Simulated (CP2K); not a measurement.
# C2H4GaNS (SMILES [SH][GaH][CH]1C=N1): GFN1-xTB

Aim: the energy change on altering one bond length of C2H4GaNS at GFN1-xTB, from 2 runs. 

Program for the calculation: CP2K 2026.2.

1 further run of the same task is left out (it didn't finish).

### 1 The structure to begin with

The species is C2H4GaNS (9 atoms), meant as a singlet with charge 0. SMILES: `[SH][GaH][CH]1C=N1`. Geometry: a rough force-field guess. This is one conformer, not always the lowest.

Bond lengths: S1–Ga2 2.585 Å, C3–C4 1.317 Å, C3–N5 1.321 Å, C4–N5 1.455 Å, S1–H6 1.446 Å, Ga2–H7 1.745 Å, C3–H8 1.141 Å, C4–H9 1.130 Å. Angles: C3–C4–N5 56.7°, C4–C3–N5 67.0°, C3–N5–C4 56.4°, S1–Ga2–H7 46.4°, Ga2–S1–H6 100.6°, C3–C4–H9 158.6°, N5–C4–H9 144.7°, C4–C3–H8 107.2°, N5–C3–H8 112.3°.

### 2 Energy and gradient at GFN1-xTB

job.inp reads:

```
&GLOBAL
  PROJECT job
  RUN_TYPE ENERGY_FORCE
  PRINT_LEVEL MEDIUM
&END GLOBAL

&FORCE_EVAL
  METHOD QUICKSTEP
  &DFT
    CHARGE 0
    MULTIPLICITY 1
    &QS
      METHOD XTB
      EPS_DEFAULT 1.0E-10
      &XTB
        GFN_TYPE 1
        CHECK_ATOMIC_CHARGES F
      &END XTB
    &END QS
    &POISSON
      PERIODIC NONE
      POISSON_SOLVER ANALYTIC
    &END POISSON
    &SCF
      SCF_GUESS ATOMIC
      EPS_SCF 1.0E-06
      MAX_SCF 30
      &OT ON
        MINIMIZER DIIS
        PRECONDITIONER FULL_SINGLE_INVERSE
      &END OT
      &OUTER_SCF
        EPS_SCF 1.0E-06
        MAX_SCF 5
      &END OUTER_SCF
    &END SCF
    &PRINT
      &MOMENTS
        PERIODIC F
        REFERENCE COM
        MAX_MOMENT 1
      &END MOMENTS
      &MO_CUBES
        NLUMO 3
        NHOMO -1
        WRITE_CUBE F
      &END MO_CUBES
      &HIRSHFELD OFF
      &END HIRSHFELD
    &END PRINT
  &END DFT
  &SUBSYS
    &CELL
      ABC [angstrom] 13 13.7 14
      PERIODIC NONE
    &END CELL
    &COORD
      S      6.285400     8.488100     4.975050
      Ga     7.977200     7.686600     6.757950
      C      6.298300     5.870400     6.930350
      C      5.760000     6.333300     8.039450
      N      5.022800     5.552000     7.058050
      H      5.109700     8.687400     5.793350
      H      7.389400     7.004400     5.262750
      H      6.991000     5.012600     7.223450
      H      5.687400     6.880700     9.024950
    &END COORD
  &END SUBSYS
  &PRINT
    &FORCES ON
    &END FORCES
  &END PRINT
&END FORCE_EVAL
```

On the command line:

```sh
OMP_NUM_THREADS=1 cp2k.psmp -i job.inp -o job.out
```

What it wrote, shortened:

```text
CP2K| version string:                                       CP2K version 2026.2
[...]
 GLOBAL| Method name                                                        CP2K
[...]
 GLOBAL| Run type                                                   ENERGY_FORCE
[...]
                             - Atoms:                                          9
[...]
                             - Spherical basis functions:                     38
[...]
 Number of electrons:                                                         26
[...]
     1 OT DIIS     0.80E-01    0.0     0.11110819       -14.0675994180 -1.41E+01
[...]
    25 OT DIIS     0.80E-01    0.0     0.00000098       -14.3166631170 -1.49E-10
  *** SCF run converged in    25 steps ***
[...]
 TB_DIPOLE| Moment [Debye]          1.80745720       1.31347699       2.07588755
 TB_DIPOLE| Derivative [a.u.]       0.00000000       0.00000000       0.00000000
[...]
 ENERGY| Total FORCE_EVAL ( QS ) energy [hartree]            -14.316663117074155
 FORCES| Atomic forces [hartree/bohr]
 FORCES|   Atom     x               y               z               |f|
 FORCES|      1 -2.39505250E-02  2.72675079E-02  6.02832601E-03   3.67897452E-02
 FORCES|      2  5.83069239E-03  9.90350824E-03  8.60023758E-03   1.43541121E-02
 FORCES|      3  2.02679079E-01 -4.16985328E-02 -6.51674699E-02   2.16943255E-01
 FORCES|      4 -1.04110383E-01  1.83468399E-03  2.45628950E-02   1.06984455E-01
 FORCES|      5 -8.72454603E-02  4.29937688E-02  9.02172567E-02   1.32662685E-01
 FORCES|      6  3.12197397E-02 -1.30860574E-02 -1.85781810E-02   3.86143219E-02
 FORCES|      7 -2.62382669E-02 -1.32022541E-02  5.32969421E-03   2.98521658E-02
 FORCES|      8  6.57289038E-03  3.88866246E-03 -1.97004418E-02   2.11289373E-02
 FORCES|      9 -4.75776692E-03 -1.79012871E-02 -3.12923166E-02   3.63634639E-02
 FORCES| Sum    -3.51281504E-16 -3.05311332E-16  1.04083409E-16
 FORCES| Total atomic force                                       4.76914102E-16
[...]
```

It took 0.4 s on 1 thread of Arm Neoverse V2, shared host.

### 3 The distorted shape

calc.inp reads:

```
&global
 project_name calc
 run_type ENERGY_FORCE
 print_level MEDIUM
&end
&force_eval
 method QS
 &dft
  &qs
   method XTB
   eps_default 1.0E-10
   &xtb
    gfn_type 1
    check_atomic_charges F
   &end
  &end
  &poisson
   periodic NONE
   poisson_solver ANALYTIC
  &end
  &scf
   scf_guess ATOMIC
   eps_scf 1.0E-06
   max_scf 30
   &ot
    minimizer DIIS
    preconditioner FULL_SINGLE_INVERSE
   &end
   &outer_scf
    eps_scf 1.0E-06
    max_scf 5
   &end
  &end
  &print
   &moments
    periodic F
    reference COM
    max_moment 1
   &end
   &mo_cubes
    nlumo 3
    nhomo -1
    write_cube F
   &end
   &hirshfeld OFF
   &end
  &end
 &end
 ! atoms, cell and kinds
 &subsys
  ! box in angstrom
  &cell
   abc 13.5 14 14.7
   periodic NONE
  &end
  &coord
   S      6.195897     8.778357     5.013055
   Ga     8.479803     7.696343     7.419945
   C      6.800903     5.880143     7.592345
   C      6.262603     6.343043     8.701445
   N      5.525403     5.561743     7.720045
   H      5.020197     8.977657     5.831355
   H      7.892003     7.014143     5.924745
   H      7.493603     5.022343     7.885445
   H      6.190003     6.890443     9.686945
  &end
 &end
 ! extra output
 &print
  &forces ON
  &end
 &end
&end
```

On the command line:

```sh
OMP_NUM_THREADS=1 cp2k.psmp calc.inp > calc.out
```

What it wrote, shortened:

```text
CP2K| version string:                                       CP2K version 2026.2
[...]
 GLOBAL| Method name                                                        CP2K
[...]
 GLOBAL| Run type                                                   ENERGY_FORCE
[...]
                             - Atoms:                                          9
[...]
                             - Spherical basis functions:                     38
[...]
 Number of electrons:                                                         26
[...]
     1 OT DIIS     0.80E-01    0.0     0.13076994       -13.9541519971 -1.40E+01
[...]
    10 OT DIIS     0.80E-01    0.0     0.00000084       -14.2921456993 -1.93E-10
  *** SCF run converged in    10 steps ***
[...]
 TB_DIPOLE| Moment [Debye]          2.44869110      -0.30329934       4.42436764
 TB_DIPOLE| Derivative [a.u.]       0.00000000       0.00000000       0.00000000
[...]
 ENERGY| Total FORCE_EVAL ( QS ) energy [hartree]            -14.292145699343861
 FORCES| Atomic forces [hartree/bohr]
 FORCES|   Atom     x               y               z               |f|
 FORCES|      1 -1.70087240E-02  2.13869619E-03  2.85193151E-02   3.32749463E-02
 FORCES|      2 -6.71151547E-04  1.57666032E-02 -1.14555222E-03   1.58224054E-02
 FORCES|      3  1.61818927E-01 -4.79396109E-02 -4.59569300E-02   1.74916010E-01
 FORCES|      4 -8.96000806E-02  1.02226058E-02  2.56689656E-02   9.37633826E-02
 FORCES|      5 -7.20335517E-02  3.91349576E-02  7.44891638E-02   1.10765577E-01
 FORCES|      6  3.36084677E-02 -8.74614969E-03 -1.94255025E-02   3.97916371E-02
 FORCES|      7 -2.07282578E-02 -4.24671644E-03 -2.61561194E-03   2.13198662E-02
 FORCES|      8  8.98926955E-03  1.13888362E-02 -2.74891727E-02   3.10832298E-02
 FORCES|      9 -4.37489828E-03 -1.77192220E-02 -3.20446751E-02   3.68777950E-02
 FORCES| Sum    -4.25007252E-17  1.38777878E-16  1.59594560E-16
 FORCES| Total atomic force                                       2.15722124E-16
[...]
```

Run time: 0.46 s. Hardware: 1 thread of Arm Neoverse V2, shared host.

### 4 Results

Level: GFN1-xTB.

| quantity | value |
| --- | --- |
| first shape: total energy | -14.31666 Eh |
| first shape: dipole moment (from atomic charges alone) | 3.05 D |
| first shape: HOMO energy | -9.02 eV |
| first shape: dispersion energy | -9.65 kJ/mol |
| first shape: largest force on an atom | 11.156 eV/Å |
| distorted shape: total energy | -14.29215 Eh |
| distorted shape: dipole moment (from atomic charges alone) | 5.07 D |
| distorted shape: HOMO energy | -9.64 eV |
| distorted shape: dispersion energy | -9.45 kJ/mol |
| distorted shape: largest force on an atom | 8.995 eV/Å |
| energy change with the S1–Ga2 bond stretched from 2.585 to 3.490 Å | 0.667 eV |

**Reading.** With the S1–Ga2 bond stretched from 2.585 to 3.490 Å the energy rises by 0.67 eV (15.4 kcal/mol). The first shape isn't relaxed at this level, so the change isn't measured from a minimum. The dipole (first shape) comes from point charges on the atoms alone, without atomic dipoles, so it is partial. The dipole (distorted shape) comes from point charges on the atoms alone, without atomic dipoles, so it is partial.
